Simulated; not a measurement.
# K2H6Pt: the cost of one run

Program: an electronic-structure code. Level of theory: DFT PBEsol, scalar-relativistic, plane waves, PAW. These are calculated values, not measurements.

**1. The system as given**

Symmetry: P-31m, No. 162, trigonal system. Conventional cell: a = 5.446 Å, b = 5.446 Å, c = 5.096 Å, α = 90.00°, β = 90.00°, γ = 120.00°. K (site symmetry 32) is surrounded by 6 H at 2.25 Å. H (site symmetry m) is surrounded by 1 Pt at 2.19 Å and 2 K at 2.25 Å. Pt (site symmetry -3m) has 6 H at 2.19 Å in its first shell of neighbours.

Structure file:

```
K H Pt
1.0
     5.44620    0.00000    0.00000
    -2.72310    4.71654    0.00000
     0.00000    0.00000    5.09624
K H Pt
2 6 1
Direct
  0.33333 0.66667 0.50000
  0.66667 0.33333 0.50000
  0.33300 0.00000 0.24000
  0.00000 0.33300 0.24000
  0.66700 0.66700 0.24000
  0.00000 0.66700 0.76000
  0.66700 0.00000 0.76000
  0.33300 0.33300 0.76000
  0.00000 0.00000 0.00000
```

This is candidate A: Li2ZrF6 type (P-31m, No. 162).

(A quick probe on a coarse mesh, which set the mesh and smearing, is not shown.)

**3. Rough relaxation on the coarse mesh (candidate A)**

File input.yaml:

```yaml
crystal:
  lattice:
    - [5.4461955127, 0.0, 0.0]
    - [-2.7230977564, 4.7165436681, 0.0]
    - [0.0, 0.0, 5.0962376285]
  atoms:
    - { symbol: K, position: [0.3333333333, 0.6666666667, 0.5] }
    - { symbol: K, position: [0.6666666667, 0.3333333333, 0.5] }
    - { symbol: H, position: [0.333, 0.0, 0.24] }
    - { symbol: H, position: [0.0, 0.333, 0.24] }
    - { symbol: H, position: [0.667, 0.667, 0.24] }
    - { symbol: H, position: [0.0, 0.667, 0.76] }
    - { symbol: H, position: [0.667, 0.0, 0.76] }
    - { symbol: H, position: [0.333, 0.333, 0.76] }
    - { symbol: Pt, position: [0.0, 0.0, 0.0] }
basis:
  ecutwfc: 420
kpoints:
  mp_grid: { grid: [6, 6, 4] }
hamiltonian:
  xc: pbesol
scf:
  occupations: { method: gaussian, width: 0.1 }
  lower_state_search: "off"
output:
  forces: true
  stress: true
  eigenvalues: true
relax:
  adjacent_minimum: "off"
  f_tol: 0.04
  max_steps: 70
  cell: { stress_tol: 0.4 }
```

On the command line:

```bash
> dft run input.yaml --threads 1 --pin off --max-ram 2560MiB --backend cpu --events-out ev --progress --plain --runs-dir out
```

**Question.** How long does this run take on 1 thread of Arm Neoverse V1, shared host, and how much memory does it need?

About 44 s, with a peak of 0.41 GiB.
